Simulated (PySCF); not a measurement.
# CH8BNO: core binding energies at several levels of theory, part 2 of 2

PySCF 2.14.0. Atoms count from 0. The steps go on from the part before.

### Step 7. Core-electron binding energies: HF, X2C

Job settings and geometry (Å):

```
{"job": {"kind": "xps", "xc": "HF"}, "charge": 0, "multiplicity": 1}
C      1.658219     0.471223     0.117041
O      0.800796    -0.141642    -0.781634
B     -0.297467    -0.890824    -0.271656
N     -1.538916     0.219808    -0.016094
H      2.529465     0.881602    -0.420799
H      2.031770    -0.228399     0.890348
H      1.192812     1.325420     0.661116
H     -0.787291    -1.640591    -1.109658
H     -0.139075    -1.399894     0.841666
H     -2.398615    -0.252935     0.263471
H     -1.712268     0.722631    -0.887540
H     -1.303183     0.905795     0.701981
```

Method: delta-SCF UKS HF, pcX-2 on the ionised atom, pcseg-1 elsewhere, spin-free X2C.

Log:

```text
ground state, core basis on atom 0 (C), 127 functions
  cycle   1  E = -196.52882035  |g| = 5.82e-01
  cycle   2  E = -196.59611686  |g| = 3.29e-01
  cycle   3  E = -196.61629261  |g| = 6.28e-02
  cycle   4  E = -196.61741300  |g| = 1.17e-02
  cycle   5  E = -196.61745641  |g| = 3.59e-03
  cycle   6  E = -196.61746105  |g| = 8.42e-04
  cycle   7  E = -196.61746142  |g| = 2.53e-04
  E(ground) = -196.61746142 Eh
hole in C 1s of atom 0
  cycle   1  E = -185.35943934  |g| = 1.48e+00
  cycle   2  E = -185.70888816  |g| = 7.67e-01
  cycle   3  E = -185.89384765  |g| = 1.20e-01
  cycle   4  E = -185.89944675  |g| = 3.58e-02
  cycle   5  E = -185.90023119  |g| = 1.85e-02
  cycle   6  E = -185.90082776  |g| = 1.11e-02
  cycle   7  E = -185.90118462  |g| = 3.87e-03
  cycle   8  E = -185.90122420  |g| = 1.30e-03
  cycle   9  E = -185.90122705  |g| = 5.95e-04
  cycle  10  E = -185.90122761  |g| = 3.07e-04
  E(ion) = -185.90122761 Eh   <S^2> = 0.7958   hole on atom = 1.000   binding energy = 291.604 eV
ground state, core basis on atom 1 (O), 127 functions
  cycle   1  E = -196.64865806  |g| = 3.53e-02
  cycle   2  E = -196.64875173  |g| = 6.57e-03
  cycle   3  E = -196.64875794  |g| = 3.96e-03
  cycle   4  E = -196.64876044  |g| = 3.96e-04
  E(ground) = -196.64876044 Eh
hole in O 1s of atom 1
  cycle   1  E = -176.13210089  |g| = 2.20e+00
  cycle   2  E = -176.65783420  |g| = 1.15e+00
  cycle   3  E = -176.93959909  |g| = 1.06e-01
  cycle   4  E = -176.94271525  |g| = 2.10e-02
  cycle   5  E = -176.94303783  |g| = 1.13e-02
  cycle   6  E = -176.94316777  |g| = 4.17e-03
  cycle   7  E = -176.94318888  |g| = 1.30e-03
  cycle   8  E = -176.94319054  |g| = 4.88e-04
  E(ion) = -176.94319054 Eh   <S^2> = 0.7680   hole on atom = 1.000   binding energy = 536.216 eV
ground state, core basis on atom 2 (B), 127 functions
  cycle   1  E = -196.61263074  |g| = 3.97e-02
  cycle   2  E = -196.61282145  |g| = 2.16e-02
  cycle   3  E = -196.61290172  |g| = 3.19e-03
  cycle   4  E = -196.61290426  |g| = 4.61e-04
  E(ground) = -196.61290426 Eh
hole in B 1s of atom 2
  cycle   1  E = -189.04206225  |g| = 1.16e+00
  cycle   2  E = -189.35506421  |g| = 4.55e-01
  cycle   3  E = -189.43648154  |g| = 9.60e-02
  cycle   4  E = -189.44049214  |g| = 2.71e-02
  cycle   5  E = -189.44098120  |g| = 1.36e-02
  cycle   6  E = -189.44129327  |g| = 8.29e-03
  cycle   7  E = -189.44148368  |g| = 3.59e-03
  cycle   8  E = -189.44151657  |g| = 1.24e-03
  cycle   9  E = -189.44151973  |g| = 5.03e-04
  cycle  10  E = -189.44152016  |g| = 2.69e-04
  E(ion) = -189.44152016 Eh   <S^2> = 0.7827   hole on atom = 1.000   binding energy = 195.143 eV
ground state, core basis on atom 3 (N), 127 functions
  cycle   1  E = -196.62712069  |g| = 2.83e-02
  cycle   2  E = -196.62718900  |g| = 4.33e-03
  cycle   3  E = -196.62719282  |g| = 2.35e-03
  cycle   4  E = -196.62719393  |g| = 3.75e-04
  E(ground) = -196.62719393 Eh
hole in N 1s of atom 3
  cycle   1  E = -180.98141565  |g| = 1.83e+00
  cycle   2  E = -181.41035900  |g| = 9.54e-01
  cycle   3  E = -181.64448003  |g| = 1.05e-01
  cycle   4  E = -181.64821211  |g| = 2.42e-02
  cycle   5  E = -181.64866072  |g| = 1.56e-02
  cycle   6  E = -181.64895286  |g| = 6.86e-03
  cycle   7  E = -181.64903697  |g| = 1.81e-03
  cycle   8  E = -181.64904213  |g| = 5.18e-04
  cycle   9  E = -181.64904240  |g| = 1.51e-04
  E(ion) = -181.64904240 Eh   <S^2> = 0.7762   hole on atom = 1.000   binding energy = 407.576 eV
```

Run time: 6.3 s. Hardware: 1 thread of Arm Neoverse V2, shared host; peak memory 0.38 GiB.

Binding energies by hole, beside the orbital energy of the ground state; the difference holds orbital relaxation and, for a density functional, its self-interaction error:

| hole | stands for | environment | ΔSCF (eV) | −ε (eV) | ⟨S²⟩ |
| --- | --- | --- | --- | --- | --- |
| C1s on C0 | C0 | methyl carbon bonded to O | 291.60 | 306.3 | 0.796 |
| O1s on O1 | O1 | oxygen bonded to C, B | 536.22 | 558.3 | 0.768 |
| B1s on B2 | B2 | boron bonded to N, O, 2 H | 195.14 | 206.0 | 0.783 |
| N1s on N3 | N3 | donor nitrogen of a Lewis adduct | 407.58 | 425.7 | 0.776 |

### Step 8. Core-electron binding energies: SCAN, X2C

Same as in step 7 but for these lines:

```diff
@@ -1,2 +1,2 @@
-{"job": {"kind": "xps", "xc": "HF"}, "charge": 0, "multiplicity": 1}
+{"job": {"kind": "xps", "basis": "pcX-1"}, "charge": 0, "multiplicity": 1}
 C      1.658219     0.471223     0.117041
```

With the program's defaults for keys left out, this is: delta-SCF UKS SCAN, pcX-1 on the ionised atom, pcseg-1 elsewhere, spin-free X2C.

Log:

```text
ground state, core basis on atom 0 (C), 106 functions
  cycle   1  E = -197.63732169  |g| = 6.71e-01
  cycle   2  E = -197.36431493  |g| = 1.32e+00
  cycle   3  E = -197.73728827  |g| = 1.46e-01
  cycle   4  E = -197.74106067  |g| = 6.56e-02
  cycle   5  E = -197.74200743  |g| = 1.65e-02
  cycle   6  E = -197.74206963  |g| = 4.30e-03
  cycle   7  E = -197.74207378  |g| = 7.50e-04
  cycle   8  E = -197.74207468  |g| = 3.08e-04
  E(ground) = -197.75102763 Eh
hole in C 1s of atom 0
  cycle   1  E = -186.47937422  |g| = 1.50e+00
  cycle   2  E = -185.38631074  |g| = 2.04e+00
  cycle   3  E = -186.96044828  |g| = 3.82e-01
  cycle   4  E = -187.01292325  |g| = 1.70e-01
  cycle   5  E = -187.02206993  |g| = 8.55e-02
  cycle   6  E = -187.02460639  |g| = 1.90e-02
  cycle   7  E = -187.02480214  |g| = 4.39e-03
  cycle   8  E = -187.02482139  |g| = 2.14e-03
  cycle   9  E = -187.02482539  |g| = 1.36e-03
  cycle  10  E = -187.02482657  |g| = 4.90e-04
  E(ion) = -187.03349641 Eh   <S^2> = 0.7720   hole on atom = 1.000   binding energy = 291.639 eV
ground state, core basis on atom 1 (O), 106 functions
  cycle   1  E = -197.74376401  |g| = 4.04e-02
  cycle   2  E = -197.74353855  |g| = 4.58e-02
  cycle   3  E = -197.74409037  |g| = 3.94e-03
  cycle   4  E = -197.74409387  |g| = 2.15e-03
  cycle   5  E = -197.74409352  |g| = 4.18e-04
  E(ground) = -197.75075015 Eh
hole in O 1s of atom 1
  cycle   1  E = -177.19805047  |g| = 2.22e+00
  cycle   2  E = -176.79099060  |g| = 2.15e+00
  cycle   3  E = -177.95855308  |g| = 3.98e-01
  cycle   4  E = -178.00093839  |g| = 9.13e-02
  cycle   5  E = -178.00348378  |g| = 4.49e-02
  cycle   6  E = -178.00434662  |g| = 7.21e-03
  cycle   7  E = -178.00436432  |g| = 3.16e-03
  cycle   8  E = -178.00436930  |g| = 8.61e-04
  cycle   9  E = -178.00436896  |g| = 2.16e-04
  E(ion) = -178.01328376 Eh   <S^2> = 0.7609   hole on atom = 1.000   binding energy = 537.084 eV
ground state, core basis on atom 2 (B), 106 functions
  cycle   1  E = -197.74143944  |g| = 2.82e-02
  cycle   2  E = -197.74134539  |g| = 3.07e-02
  cycle   3  E = -197.74150014  |g| = 1.04e-02
  cycle   4  E = -197.74151863  |g| = 2.30e-03
  cycle   5  E = -197.74152056  |g| = 3.32e-04
  E(ground) = -197.75289170 Eh
hole in B 1s of atom 2
  cycle   1  E = -190.17347175  |g| = 1.17e+00
  cycle   2  E = -189.65042836  |g| = 1.46e+00
  cycle   3  E = -190.52083245  |g| = 3.46e-01
  cycle   4  E = -190.54511298  |g| = 2.65e-01
  cycle   5  E = -190.57194018  |g| = 4.36e-02
  cycle   6  E = -190.57260086  |g| = 1.73e-02
  cycle   7  E = -190.57272303  |g| = 6.24e-03
  cycle   8  E = -190.57274353  |g| = 2.61e-03
  cycle   9  E = -190.57274727  |g| = 1.14e-03
  cycle  10  E = -190.57274826  |g| = 3.36e-04
  E(ion) = -190.58497052 Eh   <S^2> = 0.7681   hole on atom = 1.000   binding energy = 195.049 eV
ground state, core basis on atom 3 (N), 106 functions
  cycle   1  E = -197.74257009  |g| = 3.59e-02
  cycle   2  E = -197.74232040  |g| = 4.81e-02
  cycle   3  E = -197.74277340  |g| = 4.77e-03
  cycle   4  E = -197.74277592  |g| = 3.87e-03
  cycle   5  E = -197.74277774  |g| = 6.24e-04
  cycle   6  E = -197.74277799  |g| = 7.38e-05
  E(ground) = -197.75025798 Eh
hole in N 1s of atom 3
  cycle   1  E = -182.08415002  |g| = 1.85e+00
  cycle   2  E = -178.77293308  |g| = 2.85e+00
  cycle   3  E = -182.34035951  |g| = 9.61e-01
  cycle   4  E = -182.67359924  |g| = 4.60e-01
  cycle   5  E = -182.74652145  |g| = 1.35e-01
  cycle   6  E = -182.75311096  |g| = 4.65e-02
  cycle   7  E = -182.75414250  |g| = 9.03e-03
  cycle   8  E = -182.75418194  |g| = 2.76e-03
  cycle   9  E = -182.75418721  |g| = 1.19e-03
  cycle  10  E = -182.75418775  |g| = 2.85e-04
  E(ion) = -182.76148033 Eh   <S^2> = 0.7641   hole on atom = 1.000   binding energy = 407.865 eV
```

Wall time 11 s (1 thread of Arm Neoverse V2, shared host); peak memory 0.38 GiB.

Binding energies by hole, beside the orbital energy of the ground state; the difference holds orbital relaxation and, for a density functional, its self-interaction error:

| hole | stands for | environment | ΔSCF (eV) | −ε (eV) | ⟨S²⟩ |
| --- | --- | --- | --- | --- | --- |
| C1s on C0 | C0 | methyl carbon bonded to O | 291.64 | 274.1 | 0.772 |
| O1s on O1 | O1 | oxygen bonded to C, B | 537.08 | 515.1 | 0.761 |
| B1s on B2 | B2 | boron bonded to N, O, 2 H | 195.05 | 179.0 | 0.768 |
| N1s on N3 | N3 | donor nitrogen of a Lewis adduct | 407.87 | 387.9 | 0.764 |

### Step 9. Core holes by ΔSCF: SCAN, X2C

Same as in step 8 but for these lines:

```diff
@@ -1,2 +1,2 @@
-{"job": {"kind": "xps", "basis": "pcX-1"}, "charge": 0, "multiplicity": 1}
+{"job": {"kind": "xps", "basis": "def2-TZVP"}, "charge": 0, "multiplicity": 1}
 C      1.658219     0.471223     0.117041
```

With the program's defaults for keys left out, this is: delta-SCF UKS SCAN, def2-TZVP on the ionised atom, pcseg-1 elsewhere, spin-free X2C.

Log:

```text
ground state, core basis on atom 0 (C), 113 functions
  cycle   1  E = -197.65573238  |g| = 6.76e-01
  cycle   2  E = -197.35925577  |g| = 1.36e+00
  cycle   3  E = -197.75771128  |g| = 1.50e-01
  cycle   4  E = -197.76164589  |g| = 6.76e-02
  cycle   5  E = -197.76264991  |g| = 1.65e-02
  cycle   6  E = -197.76271362  |g| = 4.29e-03
  cycle   7  E = -197.76271777  |g| = 8.58e-04
  cycle   8  E = -197.76271775  |g| = 3.38e-04
  E(ground) = -197.77204340 Eh
hole in C 1s of atom 0
  cycle   1  E = -186.49963569  |g| = 1.46e+00
  cycle   2  E = -185.44643158  |g| = 1.90e+00
  cycle   3  E = -186.95302530  |g| = 4.14e-01
  cycle   4  E = -187.02259138  |g| = 1.53e-01
  cycle   5  E = -187.02989870  |g| = 8.14e-02
  cycle   6  E = -187.03218051  |g| = 2.11e-02
  cycle   7  E = -187.03241400  |g| = 4.75e-03
  cycle   8  E = -187.03243476  |g| = 2.62e-03
  cycle   9  E = -187.03244082  |g| = 1.54e-03
  cycle  10  E = -187.03244234  |g| = 4.85e-04
  E(ion) = -187.04122693 Eh   <S^2> = 0.7710   hole on atom = 1.000   binding energy = 292.000 eV
ground state, core basis on atom 1 (O), 113 functions
  cycle   1  E = -197.78678167  |g| = 4.15e-02
  cycle   2  E = -197.78614938  |g| = 7.04e-02
  cycle   3  E = -197.78707780  |g| = 7.08e-03
  cycle   4  E = -197.78708451  |g| = 2.73e-03
  cycle   5  E = -197.78708538  |g| = 3.57e-04
  E(ground) = -197.79455457 Eh
hole in O 1s of atom 1
  cycle   1  E = -177.23394118  |g| = 2.14e+00
  cycle   2  E = -176.85135125  |g| = 1.94e+00
  cycle   3  E = -177.95858582  |g| = 4.57e-01
  cycle   4  E = -178.02249949  |g| = 9.11e-02
  cycle   5  E = -178.02507198  |g| = 4.74e-02
  cycle   6  E = -178.02604878  |g| = 5.49e-03
  cycle   7  E = -178.02605974  |g| = 3.15e-03
  cycle   8  E = -178.02606438  |g| = 7.95e-04
  cycle   9  E = -178.02606529  |g| = 2.38e-04
  E(ion) = -178.03539071 Eh   <S^2> = 0.7608   hole on atom = 1.000   binding energy = 537.674 eV
ground state, core basis on atom 2 (B), 113 functions
  cycle   1  E = -197.75679425  |g| = 6.60e-02
  cycle   2  E = -197.75531251  |g| = 1.10e-01
  cycle   3  E = -197.75754229  |g| = 9.77e-03
  cycle   4  E = -197.75756190  |g| = 2.68e-03
  cycle   5  E = -197.75756316  |g| = 3.54e-04
  E(ground) = -197.76877435 Eh
hole in B 1s of atom 2
  cycle   1  E = -190.18702728  |g| = 1.15e+00
  cycle   2  E = -189.71727658  |g| = 1.34e+00
  cycle   3  E = -190.51710352  |g| = 3.62e-01
  cycle   4  E = -190.55312863  |g| = 2.39e-01
  cycle   5  E = -190.57533610  |g| = 4.13e-02
  cycle   6  E = -190.57593566  |g| = 1.69e-02
  cycle   7  E = -190.57606591  |g| = 4.30e-03
  cycle   8  E = -190.57607856  |g| = 2.30e-03
  cycle   9  E = -190.57608301  |g| = 1.05e-03
  cycle  10  E = -190.57608397  |g| = 3.57e-04
  E(ion) = -190.58881224 Eh   <S^2> = 0.7654   hole on atom = 1.000   binding energy = 195.377 eV
ground state, core basis on atom 3 (N), 113 functions
  cycle   1  E = -197.77176674  |g| = 1.35e-02
  cycle   2  E = -197.77176322  |g| = 1.22e-02
  cycle   3  E = -197.77178832  |g| = 4.69e-03
  cycle   4  E = -197.77179187  |g| = 9.28e-04
  cycle   5  E = -197.77179201  |g| = 4.38e-04
  E(ground) = -197.77976595 Eh
hole in N 1s of atom 3
  cycle   1  E = -182.11360534  |g| = 1.79e+00
  cycle   2  E = -178.71336728  |g| = 2.74e+00
  cycle   3  E = -182.33252992  |g| = 9.78e-01
  cycle   4  E = -182.69205061  |g| = 4.43e-01
  cycle   5  E = -182.76052570  |g| = 1.37e-01
  cycle   6  E = -182.76742236  |g| = 4.66e-02
  cycle   7  E = -182.76845351  |g| = 8.68e-03
  cycle   8  E = -182.76849195  |g| = 2.69e-03
  cycle   9  E = -182.76849686  |g| = 1.16e-03
  cycle  10  E = -182.76849860  |g| = 2.97e-04
  E(ion) = -182.77576604 Eh   <S^2> = 0.7634   hole on atom = 1.000   binding energy = 408.280 eV
```

It took 13 s on 1 thread of Arm Neoverse V2, shared host; peak memory 0.39 GiB.

Binding energies by hole, beside the orbital energy of the ground state; the difference holds orbital relaxation and, for a density functional, its self-interaction error:

| hole | stands for | environment | ΔSCF (eV) | −ε (eV) | ⟨S²⟩ |
| --- | --- | --- | --- | --- | --- |
| C1s on C0 | C0 | methyl carbon bonded to O | 292.00 | 274.1 | 0.771 |
| O1s on O1 | O1 | oxygen bonded to C, B | 537.67 | 515.3 | 0.761 |
| B1s on B2 | B2 | boron bonded to N, O, 2 H | 195.38 | 179.1 | 0.765 |
| N1s on N3 | N3 | donor nitrogen of a Lewis adduct | 408.28 | 387.9 | 0.763 |

### Step 10. Core-electron binding energies: SCAN, non-relativistic

Same as in step 9 but for these lines:

```diff
@@ -1,2 +1,2 @@
-{"job": {"kind": "xps", "basis": "def2-TZVP"}, "charge": 0, "multiplicity": 1}
+{"job": {"kind": "xps", "x2c": false}, "charge": 0, "multiplicity": 1}
 C      1.658219     0.471223     0.117041
```

Level: delta-SCF UKS SCAN, pcX-2 on the ionised atom, pcseg-1 elsewhere, non-relativistic.

Log:

```text
ground state, core basis on atom 0 (C), 127 functions
  cycle   1  E = -197.55838946  |g| = 6.74e-01
  cycle   2  E = -197.27328829  |g| = 1.34e+00
  cycle   3  E = -197.65892543  |g| = 1.50e-01
  cycle   4  E = -197.66278301  |g| = 6.78e-02
  cycle   5  E = -197.66379558  |g| = 1.66e-02
  cycle   6  E = -197.66385858  |g| = 4.37e-03
  cycle   7  E = -197.66386252  |g| = 8.61e-04
  cycle   8  E = -197.66386226  |g| = 3.38e-04
  E(ground) = -197.67280894 Eh
hole in C 1s of atom 0
  cycle   1  E = -186.40210402  |g| = 1.50e+00
  cycle   2  E = -185.26214787  |g| = 2.08e+00
  cycle   3  E = -186.88911453  |g| = 3.74e-01
  cycle   4  E = -186.93884100  |g| = 1.71e-01
  cycle   5  E = -186.94807813  |g| = 8.54e-02
  cycle   6  E = -186.95053914  |g| = 2.03e-02
  cycle   7  E = -186.95074829  |g| = 5.95e-03
  cycle   8  E = -186.95077717  |g| = 2.53e-03
  cycle   9  E = -186.95078246  |g| = 1.74e-03
  cycle  10  E = -186.95078502  |g| = 6.72e-04
  cycle  11  E = -186.95078557  |g| = 9.77e-05
  E(ion) = -186.95944279 Eh   <S^2> = 0.7729   hole on atom = 1.000   binding energy = 291.526 eV
ground state, core basis on atom 1 (O), 127 functions
  cycle   1  E = -197.69011767  |g| = 5.82e-02
  cycle   2  E = -197.68972617  |g| = 5.63e-02
  cycle   3  E = -197.69018863  |g| = 2.79e-02
  cycle   4  E = -197.69031492  |g| = 4.87e-03
  cycle   5  E = -197.69032107  |g| = 5.26e-04
  cycle   6  E = -197.69031935  |g| = 9.54e-05
  E(ground) = -197.69743128 Eh
hole in O 1s of atom 1
  cycle   1  E = -177.15077615  |g| = 2.22e+00
  cycle   2  E = -176.72872533  |g| = 2.19e+00
  cycle   3  E = -177.92457472  |g| = 3.89e-01
  cycle   4  E = -177.96360120  |g| = 9.31e-02
  cycle   5  E = -177.96614345  |g| = 4.85e-02
  cycle   6  E = -177.96714979  |g| = 7.82e-03
  cycle   7  E = -177.96717247  |g| = 3.06e-03
  cycle   8  E = -177.96717712  |g| = 1.05e-03
  cycle   9  E = -177.96717826  |g| = 2.52e-04
  E(ion) = -177.97581868 Eh   <S^2> = 0.7616   hole on atom = 1.000   binding energy = 536.652 eV
ground state, core basis on atom 2 (B), 127 functions
  cycle   1  E = -197.65623721  |g| = 7.13e-02
  cycle   2  E = -197.65485567  |g| = 1.07e-01
  cycle   3  E = -197.65694827  |g| = 1.37e-02
  cycle   4  E = -197.65697855  |g| = 6.01e-03
  cycle   5  E = -197.65698629  |g| = 5.10e-04
  cycle   6  E = -197.65698625  |g| = 2.00e-04
  E(ground) = -197.66851977 Eh
hole in B 1s of atom 2
  cycle   1  E = -190.08835123  |g| = 1.17e+00
  cycle   2  E = -189.53551795  |g| = 1.49e+00
  cycle   3  E = -190.43935805  |g| = 3.45e-01
  cycle   4  E = -190.46206056  |g| = 2.69e-01
  cycle   5  E = -190.48968296  |g| = 4.46e-02
  cycle   6  E = -190.49035996  |g| = 1.80e-02
  cycle   7  E = -190.49049171  |g| = 6.72e-03
  cycle   8  E = -190.49051485  |g| = 2.67e-03
  cycle   9  E = -190.49051872  |g| = 1.24e-03
  cycle  10  E = -190.49052058  |g| = 3.77e-04
  E(ion) = -190.50263538 Eh   <S^2> = 0.7689   hole on atom = 1.000   binding energy = 194.994 eV
ground state, core basis on atom 3 (N), 127 functions
  cycle   1  E = -197.67399410  |g| = 4.45e-02
  cycle   2  E = -197.67399077  |g| = 1.01e-02
  cycle   3  E = -197.67397654  |g| = 1.33e-02
  cycle   4  E = -197.67401042  |g| = 6.55e-04
  cycle   5  E = -197.67401165  |g| = 2.38e-04
  E(ground) = -197.68150847 Eh
hole in N 1s of atom 3
  cycle   1  E = -182.02096882  |g| = 1.85e+00
  cycle   2  E = -178.54895362  |g| = 2.91e+00
  cycle   3  E = -182.27917699  |g| = 9.59e-01
  cycle   4  E = -182.60930100  |g| = 4.74e-01
  cycle   5  E = -182.68730945  |g| = 1.36e-01
  cycle   6  E = -182.69404984  |g| = 4.62e-02
  cycle   7  E = -182.69506490  |g| = 9.12e-03
  cycle   8  E = -182.69510539  |g| = 2.97e-03
  cycle   9  E = -182.69511060  |g| = 1.23e-03
  cycle  10  E = -182.69511089  |g| = 3.10e-04
  E(ion) = -182.70219411 Eh   <S^2> = 0.7646   hole on atom = 1.000   binding energy = 407.608 eV
```

Wall time 14 s (1 thread of Arm Neoverse V2, shared host); peak memory 0.42 GiB.

The holes in one table. −ε is the ground-state orbital energy:

| hole | stands for | environment | ΔSCF (eV) | −ε (eV) | ⟨S²⟩ |
| --- | --- | --- | --- | --- | --- |
| C1s on C0 | C0 | methyl carbon bonded to O | 291.53 | 274.1 | 0.773 |
| O1s on O1 | O1 | oxygen bonded to C, B | 536.65 | 515.0 | 0.762 |
| B1s on B2 | B2 | boron bonded to N, O, 2 H | 194.99 | 179.0 | 0.769 |
| N1s on N3 | N3 | donor nitrogen of a Lewis adduct | 407.61 | 387.8 | 0.765 |

### Step 11. What came out

What follows sums up all 2 parts.

| quantity | value |
| --- | --- |
| point group | C1 |
| rotational constants (main isotopes) | 15.58, 4.58, 4.09 GHz |
| C1s binding energies, SCAN/pcX-2 | C0 291.63 eV |
| O1s binding energies, SCAN/pcX-2 | O1 537.04 eV |
| B1s binding energies, SCAN/pcX-2 | B2 195.04 eV |
| N1s binding energies, SCAN/pcX-2 | N3 407.82 eV |
| C1s binding energies, B3LYP/pcX-2 | C0 291.71 eV |
| O1s binding energies, B3LYP/pcX-2 | O1 536.82 eV |
| B1s binding energies, B3LYP/pcX-2 | B2 195.36 eV |
| N1s binding energies, B3LYP/pcX-2 | N3 407.77 eV |
| C1s binding energies, PBE0/pcX-2 | C0 291.10 eV |
| O1s binding energies, PBE0/pcX-2 | O1 536.35 eV |
| B1s binding energies, PBE0/pcX-2 | B2 194.64 eV |
| N1s binding energies, PBE0/pcX-2 | N3 407.28 eV |
| C1s binding energies, PBE/pcX-2 | C0 290.69 eV |
| O1s binding energies, PBE/pcX-2 | O1 536.13 eV |
| B1s binding energies, PBE/pcX-2 | B2 194.23 eV |
| N1s binding energies, PBE/pcX-2 | N3 406.89 eV |
| C1s binding energies, HF/pcX-2 | C0 291.60 eV |
| O1s binding energies, HF/pcX-2 | O1 536.22 eV |
| B1s binding energies, HF/pcX-2 | B2 195.14 eV |
| N1s binding energies, HF/pcX-2 | N3 407.58 eV |
| C1s binding energies, SCAN/pcX-1 | C0 291.64 eV |
| O1s binding energies, SCAN/pcX-1 | O1 537.08 eV |
| B1s binding energies, SCAN/pcX-1 | B2 195.05 eV |
| N1s binding energies, SCAN/pcX-1 | N3 407.87 eV |
| C1s binding energies, SCAN/def2-TZVP | C0 292.00 eV |
| O1s binding energies, SCAN/def2-TZVP | O1 537.67 eV |
| B1s binding energies, SCAN/def2-TZVP | B2 195.38 eV |
| N1s binding energies, SCAN/def2-TZVP | N3 408.28 eV |
| C1s binding energies, SCAN/pcX-2, non-relativistic | C0 291.53 eV |
| O1s binding energies, SCAN/pcX-2, non-relativistic | O1 536.65 eV |
| B1s binding energies, SCAN/pcX-2, non-relativistic | B2 194.99 eV |
| N1s binding energies, SCAN/pcX-2, non-relativistic | N3 407.61 eV |

In words: Single values in the summary come from the first run of each kind that ended normally (SCAN/pcX-2), which need not be the best level. The optimisation took 10 steps and gained 0.170 eV; among the close pairs (by a distance rule), B2–N3 changed most, from 1.751 to 1.685 Å. No frequency check was run at this level, so the end point may be a saddle.
